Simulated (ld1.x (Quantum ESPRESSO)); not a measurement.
# An ultrasoft potential for Tc, from input to tests

Do these settings give a usable potential? It is generated, then checked for transferability, scattering, ghosts and hardness.

Method: ld1.x (Quantum ESPRESSO) 7.5, PBEsol, scalar-relativistic.

### 1 The design

Typed settings, in words:

```
element                 : technetium (Tc, Z = 43)
type                    : ultrasoft
frozen core             : [Ar] 3d10 4s2
valence charge          : 13
reference configuration : 4p6 4d5 5s0 5p0 (charge +2)
partial waves           : 5s (bound, empty): rcut 1.60, rcutus 2.05 bohr; 5s channel at -0.9 Ry: rcut 1.60, rcutus 2.05 bohr; 4p (bound): rcut 1.50, rcutus 1.65 bohr; 5p (bound, empty): rcut 1.50, rcutus 1.65 bohr; 4d (bound): rcut 1.15, rcutus 1.55 bohr; 4d channel at 0.4 Ry: rcut 1.15, rcutus 1.55 bohr
local potential         : all-electron potential smoothed inside 1.40 bohr (lloc = -2)
core correction         : not asked for
augmentation charge     : PSQ, radius 0.90 bohr
```

The nodes and maxima of the atom's own shells, from an earlier all-electron run, set the scale for the radii.

All-electron outer shells of the reference configuration (PBEsol, scalar-relativistic, ld1.x):

```tsv
shell	level (eV)	outermost node (bohr)	outermost maximum (bohr)
4s	-89.54	0.50	0.95
4p	-61.54	0.51	1.03
4d	-22.49	0.50	1.27
5s	-18.33	1.27	2.49
5p	-12.95	1.43	3.01
4f	-4.10	–	5.62
```

### 2 Generation

File Tc.in:

```
 &input
   title='Tc', zed=43., rel=1, dft='PBESOL', iswitch=3,
   config='[Kr] 4d5 5s0 5p0',
   nld=3, rlderiv=2.25, eminld=-7.0, emaxld=5.0, deld=0.02
 /
 &inputp
   pseudotype=3, tm=.true., lloc=-2, rcloc=1.40,
   nlcc=.false.,
   which_augfun='PSQ', rmatch_augfun=0.90,
   file_pseudopw='Tc.UPF', file_wfcaegen='ae.wfc', file_wfcncgen='nc.wfc', file_beta='beta', file_chi='chi', file_wfcusgen='us.wfc'
 /
6
5S  1  0   0.00   0.00  1.60  2.05  0.0
5S  1  0   0.00  -0.90  1.60  2.05  0.0
4P  2  1   6.00   0.00  1.50  1.65  0.0
5P  3  1   0.00   0.00  1.50  1.65  0.0
4D  3  2   5.00   0.00  1.15  1.55  0.0
4D  3  2   0.00   0.40  1.15  1.55  0.0
 &test
   configts(1)='4p6 4d5 5s0 5p0'
 /
```

Started as:

```bash
$ ld1.x < Tc.in > Tc.out
```

Output in Tc.out (without the banner and most projector matrices):

```text
     Program LD1 v.7.5
     --------------------------- All-electron run ----------------------------

     Tc
     scalar relativistic calculation

     atomic number is 43.00
     dft =PBESOL   lsd =0 sic =0 latt =0  beta=0.20 tr2=1.0E-14
     Exchange-correlation= PBESOL
                           (   1   4  10   8   0   0   0)
     mesh =1231 r(mesh) = 100.86670 a.u. xmin = -7.00 dx = 0.01250
     1 Ry =  13.60569312 eV, c = 137.03599908

     n l     nl                  e(Ry)          e(Ha)          e(eV)
     1 0     1S 1( 2.00)     -1534.0888      -767.0444    -20872.3413
     2 0     2S 1( 2.00)      -219.9016      -109.9508     -2991.9136
     2 1     2P 1( 6.00)      -196.9739       -98.4870     -2679.9670
     3 0     3S 1( 2.00)       -39.2674       -19.6337      -534.2602
     3 1     3P 1( 6.00)       -31.7423       -15.8711      -431.8760
     4 0     4S 1( 2.00)        -6.5810        -3.2905       -89.5391
     4 1     4P 1( 6.00)        -4.5229        -2.2615       -61.5374
     3 2     3D 1(10.00)       -19.5543        -9.7771      -266.0494
     4 2     4D 1( 5.00)        -1.6531        -0.8266       -22.4916
     5 0     5S 1( 0.00)        -1.3472        -0.6736       -18.3292
     5 1     5P 1( 0.00)        -0.9519        -0.4759       -12.9506

     final scf error:  6.1E-15 reached in  21 iterations

     Etot =   -8564.995815 Ry,   -4282.497908 Ha, -116532.704661 eV

     Ekin =    8843.434623 Ry,    4421.717311 Ha,  120321.057633 eV
     Encl =  -20598.161704 Ry,  -10299.080852 Ha, -280252.267040 eV
     Eh   =    3440.853184 Ry,    1720.426592 Ha,   46815.192503 eV
     Exc  =    -251.121918 Ry,    -125.560959 Ha,   -3416.687757 eV

     normalization and overlap integrals

     s(1S/1S) =  1.000000  <r> =   0.0343  <r2> =    0.0016  r(max) =   0.0224
     s(2S/2S) =  1.000000  <r> =   0.1497  <r2> =    0.0264  r(max) =   0.1257
     s(2P/2P) =  1.000000  <r> =   0.1304  <r2> =    0.0208  r(max) =   0.1004
     s(3S/3S) =  1.000000  <r> =   0.4157  <r2> =    0.1979  r(max) =   0.3730
     s(3P/3P) =  1.000000  <r> =   0.4166  <r2> =    0.2019  r(max) =   0.3638
     s(4S/4S) =  1.000000  <r> =   1.0577  <r2> =    1.2677  r(max) =   0.9525
     s(4P/4P) =  1.000000  <r> =   1.1711  <r2> =    1.5704  r(max) =   1.0266
     s(3D/3D) =  1.000000  <r> =   0.3991  <r2> =    0.1912  r(max) =   0.3131
     s(4D/4D) =  1.000000  <r> =   1.6164  <r2> =    3.1180  r(max) =   1.2697
     s(5S/5S) =  1.000000  <r> =   2.8243  <r2> =    8.9697  r(max) =   2.4938
     s(5P/5P) =  1.000000  <r> =   3.4049  <r2> =   13.0635  r(max) =   3.0081

     ------------------------ End of All-electron run ------------------------

     --------------------- Generating US pseudopotential ---------------------

      Generating local potential from pseudized AE potential:
      Matching radius rcloc =   1.4000
      Enforcing V''(0)=0 (lloc=-2)

      Local pseudo, rcloc= 1.403 Estimated cut-off energy=    16.03 Ry
      Wfc-us  5S rcutus= 2.042  Estimated cut-off energy=    28.40 Ry
      Wfc-us  5S rcutus= 2.042  Estimated cut-off energy=    28.84 Ry
      Wfc-us  4P rcutus= 1.630  Estimated cut-off energy=    31.31 Ry
      Wfc-us  5P rcutus= 1.630  Estimated cut-off energy=    55.29 Ry
      Wfc-us  4D rcutus= 1.551  Estimated cut-off energy=    47.15 Ry
      Wfc-us  4D rcutus= 1.551  Estimated cut-off energy=    55.06 Ry

     Q pseudized with Bessel functions
     Expected ecutrho=     614.3935 due to l1=  2   l2=  2

     ------------------- End of pseudopotential generation -------------------

     [... the all-electron block is printed once more ...]


     Computing logarithmic derivative in   2.24245

       Warning: n=1, l=0 expected 0 nodes, found 1
       Setting wfc to zero for this iteration
       (This warning will only be printed once per wavefunction)

       Zero norm: self consistency problem; state:  3 (l=  0, j=0.0)
     Computing logarithmic derivative in   2.24245
     Computing the partial wave expansion
     R is outside the sphere for l=    0 j= 0.00
     R is outside the sphere for l=    0 j= 0.00
     R is outside the sphere for l=    1 j= 0.00
     R is outside the sphere for l=    1 j= 0.00
     R is outside the sphere for l=    2 j= 0.00
     R is outside the sphere for l=    2 j= 0.00

     ---------------------- Testing the pseudopotential ----------------------

     Tc
     scalar relativistic calculation

     atomic number is 43.00   valence charge is 13.00
     dft =PBESOL   lsd =0 sic =0 latt =0  beta=0.20 tr2=1.0E-14
     mesh =1231 r(mesh) = 100.86670 xmin = -7.00 dx = 0.01250

     n l     nl             e AE (Ry)        e PS (Ry)    De AE-PS (Ry)
     2 1     4P   1( 6.00)       -4.52292       -4.52292        0.00000
     3 2     4D   1( 5.00)       -1.65310       -1.65311        0.00000
     1 0     5S   1( 0.00)       -1.34717       -1.34717        0.00000
     3 1     5P   1( 0.00)       -0.95185       -0.95184       -0.00001

     eps = 2.8E-17  iter =  4

     Etot =   -8564.995815 Ry,   -4282.497908 Ha, -116532.704661 eV
     Etotps =  -111.520761 Ry,     -55.760381 Ha,   -1517.317254 eV

     Ekin =      51.821526 Ry,      25.910763 Ha,     705.067786 eV
     Encl =    -224.495971 Ry,    -112.247986 Ha,   -3054.423291 eV
     Ehrt =      79.957470 Ry,      39.978735 Ha,    1087.876796 eV
     Ecxc =     -12.638068 Ry,      -6.319034 Ha,    -171.949679 eV
     Epseu=      -6.165718 Ry,      -3.082859 Ha,     -83.888867 eV

     ---------------------- End of pseudopotential test ----------------------
```

Run time: 2 s. Hardware: 1 thread of Neoverse-V1, shared host. (Generation and the later configuration tests together.)

Partial waves on a coarse radial grid (AE all-electron, PS pseudo):

| r (bohr) | 5p AE | 5p PS | 4p AE | 4p PS |
| --- | --- | --- | --- | --- |
| 0.103 | -0.0988 | -0.0200 | 0.3005 | 0.0302 |
| 0.205 | 0.1012 | -0.0754 | -0.3003 | 0.1161 |
| 0.308 | 0.1814 | -0.1564 | -0.5568 | 0.2488 |
| 0.410 | 0.1072 | -0.2459 | -0.3587 | 0.4102 |
| 0.513 | -0.0289 | -0.3292 | 0.0312 | 0.5844 |
| 0.615 | -0.1568 | -0.3904 | 0.4169 | 0.7492 |
| 0.718 | -0.2479 | -0.4210 | 0.7214 | 0.8905 |
| 0.820 | -0.2934 | -0.4173 | 0.9192 | 0.9930 |
| 0.923 | -0.2977 | -0.3817 | 1.0231 | 1.0516 |
| 1.025 | -0.2693 | -0.3218 | 1.0518 | 1.0643 |
| 1.128 | -0.2168 | -0.2453 | 1.0272 | 1.0361 |
| 1.230 | -0.1494 | -0.1621 | 0.9689 | 0.9765 |
| 1.332 | -0.0734 | -0.0773 | 0.8911 | 0.8964 |
| 1.435 | 0.0069 | 0.0064 | 0.8034 | 0.8057 |
| 1.538 | 0.0871 | 0.0871 | 0.7138 | 0.7141 |
| 1.640 | 0.1637 | 0.1637 | 0.6277 | 0.6277 |
| 1.743 | 0.2363 | 0.2363 | 0.5463 | 0.5463 |
| 1.845 | 0.3025 | 0.3025 | 0.4725 | 0.4725 |
| 1.948 | 0.3629 | 0.3629 | 0.4057 | 0.4057 |
| 2.050 | 0.4159 | 0.4159 | 0.3470 | 0.3470 |
| 2.153 | 0.4625 | 0.4625 | 0.2951 | 0.2951 |
| 2.255 | 0.5020 | 0.5020 | 0.2503 | 0.2503 |
| 2.358 | 0.5353 | 0.5353 | 0.2114 | 0.2114 |
| 2.460 | 0.5622 | 0.5622 | 0.1782 | 0.1782 |
| 2.562 | 0.5834 | 0.5834 | 0.1499 | 0.1499 |
| 2.665 | 0.5994 | 0.5994 | 0.1256 | 0.1256 |

### 3 Transferability test

File Tc.test.in:

```
 &input
   title='Tc', zed=43., rel=1, dft='PBESOL', iswitch=2,
   config='[Kr] 4d5 5s0 5p0'
 /
 &test
   file_pseudo='Tc.UPF', nconf=8,
   configts(1)='4p6 4d5 5s0 5p0',
   configts(2)='4p6 4d5 5s2 5p0',
   configts(3)='4p6 4d5 5s1 5p0',
   configts(4)='4p6 4d4 5s0 5p0',
   configts(5)='4p6 4d5.5 5s1.5 5p0',
   configts(6)='4p6 4d3 5s0 5p0',
   configts(7)='4p6 4d4 5s2 5p1',
   configts(8)='4p6 4d5 5s1 5p1'
 /
```

Started as:

```bash
$ ld1.x < Tc.test.in > Tc.test.out
```

Tc.test.out, the pseudopotential blocks, each with the warnings that came before it:

```text
     Warning: n=1, l=0 expected 0 nodes, found 1
     ---------------------- Testing the pseudopotential ----------------------

     Tc
     scalar relativistic calculation

     atomic number is 43.00   valence charge is 13.00
     dft =PBESOL   lsd =0 sic =0 latt =0  beta=0.20 tr2=1.0E-14
     mesh =1231 r(mesh) = 100.86670 xmin = -7.00 dx = 0.01250

     n l     nl             e AE (Ry)        e PS (Ry)    De AE-PS (Ry)
     2 1     4P   1( 6.00)       -4.52292       -4.52292        0.00000
     3 2     4D   1( 5.00)       -1.65310       -1.65311        0.00000
     1 0     5S   1( 0.00)       -1.34717       -1.34717        0.00000
     3 1     5P   1( 0.00)       -0.95185       -0.95184       -0.00001

     eps = 7.3E-17  iter =  4

     Etot =   -8564.995815 Ry,   -4282.497908 Ha, -116532.704661 eV
     Etotps =  -111.520761 Ry,     -55.760381 Ha,   -1517.317254 eV

     Ekin =      51.821526 Ry,      25.910763 Ha,     705.067786 eV
     Encl =    -224.495971 Ry,    -112.247986 Ha,   -3054.423291 eV
     Ehrt =      79.957470 Ry,      39.978735 Ha,    1087.876796 eV
     Ecxc =     -12.638068 Ry,      -6.319034 Ha,    -171.949679 eV
     Epseu=      -6.165718 Ry,      -3.082859 Ha,     -83.888867 eV

     ---------------------- End of pseudopotential test ----------------------

     BEWARE! Errors in PS-KS equations
     Warning: n=2, l=1 expected 0 nodes, found 1
     Warning: n=3, l=2 expected 0 nodes, found 1
     ---------------------- Testing the pseudopotential ----------------------

     Tc
     [...]
     n l     nl             e AE (Ry)        e PS (Ry)    De AE-PS (Ry)
     2 1     4P   1( 6.00)       -3.32950       -4.52292        1.19342  !
     3 2     4D   1( 5.00)       -0.49027       -1.65311        1.16284  !
     1 0     5S   1( 2.00)       -0.37346       -0.37346        0.00000
     3 1     5P   1( 0.00)       -0.10128       -0.12360        0.02232  !

     eps = 2.3E-15  iter = 46

     Etot =   -8566.688916 Ry,   -4283.344458 Ha, -116555.740469 eV
     Etotps =  -112.267688 Ry,     -56.133844 Ha,   -1527.479708 eV
     dEtot_ae =      -1.693101 Ry
     dEtot_ps =      -0.746927 Ry,   Delta E=      -0.946174 Ry

     [...]
     ---------------------- End of pseudopotential test ----------------------

     BEWARE! Errors in PS-KS equations
     ---------------------- Testing the pseudopotential ----------------------

     Tc
     [...]
     n l     nl             e AE (Ry)        e PS (Ry)    De AE-PS (Ry)
     2 1     4P   1( 6.00)       -3.88753       -4.52292        0.63539  !
     3 2     4D   1( 5.00)       -1.03749       -1.65311        0.61562  !
     1 0     5S   1( 1.00)       -0.84008       -0.84008        0.00000
     3 1     5P   1( 0.00)       -0.50251       -0.39728       -0.10523  !

     eps = 2.8E-15  iter = 21

     Etot =   -8566.086543 Ry,   -4283.043271 Ha, -116547.544766 eV
     Etotps =  -112.360845 Ry,     -56.180423 Ha,   -1528.747180 eV
     dEtot_ae =      -1.090728 Ry
     dEtot_ps =      -0.840084 Ry,   Delta E=      -0.250643 Ry

     [...]
     ---------------------- End of pseudopotential test ----------------------

     ---------------------- Testing the pseudopotential ----------------------

     Tc
     [...]
     n l     nl             e AE (Ry)        e PS (Ry)    De AE-PS (Ry)
     2 1     4P   1( 6.00)       -5.53615       -5.53914        0.00299
     3 2     4D   1( 4.00)       -2.58222       -2.58305        0.00083
     1 0     5S   1( 0.00)       -2.02983       -2.02983        0.00000
     3 1     5P   1( 0.00)       -1.55725       -1.55752        0.00027

     eps = 7.5E-15  iter = 12

     Etot =   -8562.887121 Ry,   -4281.443561 Ha, -116504.014420 eV
     Etotps =  -109.411690 Ry,     -54.705845 Ha,   -1488.621879 eV
     dEtot_ae =       2.108694 Ry
     dEtot_ps =       2.109071 Ry,   Delta E=      -0.000377 Ry

     [...]
     ---------------------- End of pseudopotential test ----------------------
```

6 tests gave no usable energy difference (4p6 4d5 5s2 5p0; 4p6 4d5 5s1 5p0; 4p6 4d5.5 5s1.5 5p0; 4p6 4d3 5s0 5p0; others); the test run stopped with "negative rho".

Excitation and ionisation energies from 4p6 4d5 5s0 5p0, with the error of the potential.

| valence configuration | charge | ΔE all-electron (eV) | error AE − PS (meV) |
| --- | --- | --- | --- |
| 4p6 4d4 5s0 5p0 | +3 | 28.690 | -5.1 |

### 4 Scattering by logarithmic derivatives

Taken from the files of the generation run. The phase is arctan(r·u′/u) with u = r·R, unwrapped, with energies in Ry. A pole is an energy at which the radial function vanishes at the test radius. The pseudo phase is shifted by a multiple of π to meet the all-electron one at the reference energy. Levels narrower than the energy grid can be missing from the poles. Left out: p, where the overlap operator is not positive , so their phases aren't trusted. The last column is the largest difference on the grid between −1 and +1 Ry.

| channel | radius (bohr) | reference (Ry) | poles AE | poles PS | window around the reference with phases within 0.05 rad (Ry) | largest difference near zero (rad) |
| --- | --- | --- | --- | --- | --- | --- |
| s | 2.24 | -1.35 | -6.47, 3.42 | 3.20 | -6.1 to 4.8 | 0.002 |
| d | 2.24 | -1.65 | -0.87 | -0.87 | the whole range | 0.000 |

Phases (rad) along the scan:

| E (Ry) | s AE | s PS | d AE | d PS |
| --- | --- | --- | --- | --- |
| -7.00 | 1.232 | -1.718 | 1.380 | 1.380 |
| -6.48 | -1.561 | -1.746 | 1.369 | 1.369 |
| -5.96 | -1.731 | -1.767 | 1.357 | 1.357 |
| -5.44 | -1.773 | -1.788 | 1.342 | 1.342 |
| -4.92 | -1.802 | -1.810 | 1.323 | 1.323 |
| -4.40 | -1.833 | -1.837 | 1.298 | 1.298 |
| -3.88 | -1.868 | -1.871 | 1.262 | 1.262 |
| -3.36 | -1.914 | -1.915 | 1.204 | 1.204 |
| -2.84 | -1.978 | -1.979 | 1.093 | 1.093 |
| -2.32 | -2.079 | -2.079 | 0.765 | 0.765 |
| -1.80 | -2.256 | -2.256 | -0.660 | -0.660 |
| -1.28 | -2.619 | -2.619 | -1.409 | -1.409 |
| -0.76 | -3.316 | -3.316 | -1.598 | -1.598 |
| -0.24 | -3.963 | -3.964 | -1.694 | -1.694 |
| 0.28 | -4.285 | -4.286 | -1.770 | -1.770 |
| 0.80 | -4.446 | -4.448 | -1.849 | -1.849 |
| 1.32 | -4.540 | -4.543 | -1.954 | -1.954 |
| 1.84 | -4.602 | -4.606 | -2.127 | -2.127 |
| 2.36 | -4.647 | -4.653 | -2.487 | -2.488 |
| 2.88 | -4.682 | -4.691 | -3.247 | -3.248 |
| 3.40 | -4.711 | -4.725 | -3.958 | -3.959 |
| 3.92 | -4.737 | -4.758 | -4.281 | -4.281 |
| 4.44 | -4.761 | -4.795 | -4.435 | -4.435 |
| 4.96 | -4.785 | -4.841 | -4.524 | -4.524 |

### 5 Cutoff and ghost test in a Bessel basis

A separate test, outside the generator: the pseudo-atom's Hamiltonian at the reference potential is diagonalised in spherical Bessel functions j_l(qr) that vanish at 20 bohr, with q² up to the cutoff.

No cutoffs are read. The overlap operator is not positive in p (lowest eigenvalue -0.734), so the test is not defined there. Ghost test: ghost state, bound below the all-electron valence or empty levels of the same l: s at -106.6 eV (p not tested).

### 6 Summary of results

```
                                                quantity                                             value
                                                 cutoffs                                    not determined
                                            bound ghosts                                   s at -106.61 eV
                            largest test error (AE − PS)  -5.1 meV, for 4p6 4d4 5s0 5p0 (6 tests unsolved)
largest phase difference near zero energy, channels read                                         0.002 rad
         lowest eigenvalue of the overlap (Bessel basis)                                        -0.734 (p)
               density cutoff estimated by the generator                                            614 Ry
```

It has a bound ghost (s), a state that the atom doesn't have, and that rules the file out. The overlap operator is not positive definite in p, so a plane-wave run would break down once the basis is large enough. The worst unpolarised test, 4p6 4d4 5s0 5p0, is off by 5.1 meV on 28.7 eV; by total energies transferability rates as good where solved. Atomic tests can pass in spite of a ghost, since they solve only for the levels asked. The test run broke off, so later configurations gave nothing; the verdict rests on few tests. No cutoffs are read. Near zero energy the phases of the channels with partial waves that could be evaluated agree within 0.002 rad. All of this concerns the isolated atom, not yet a solid.
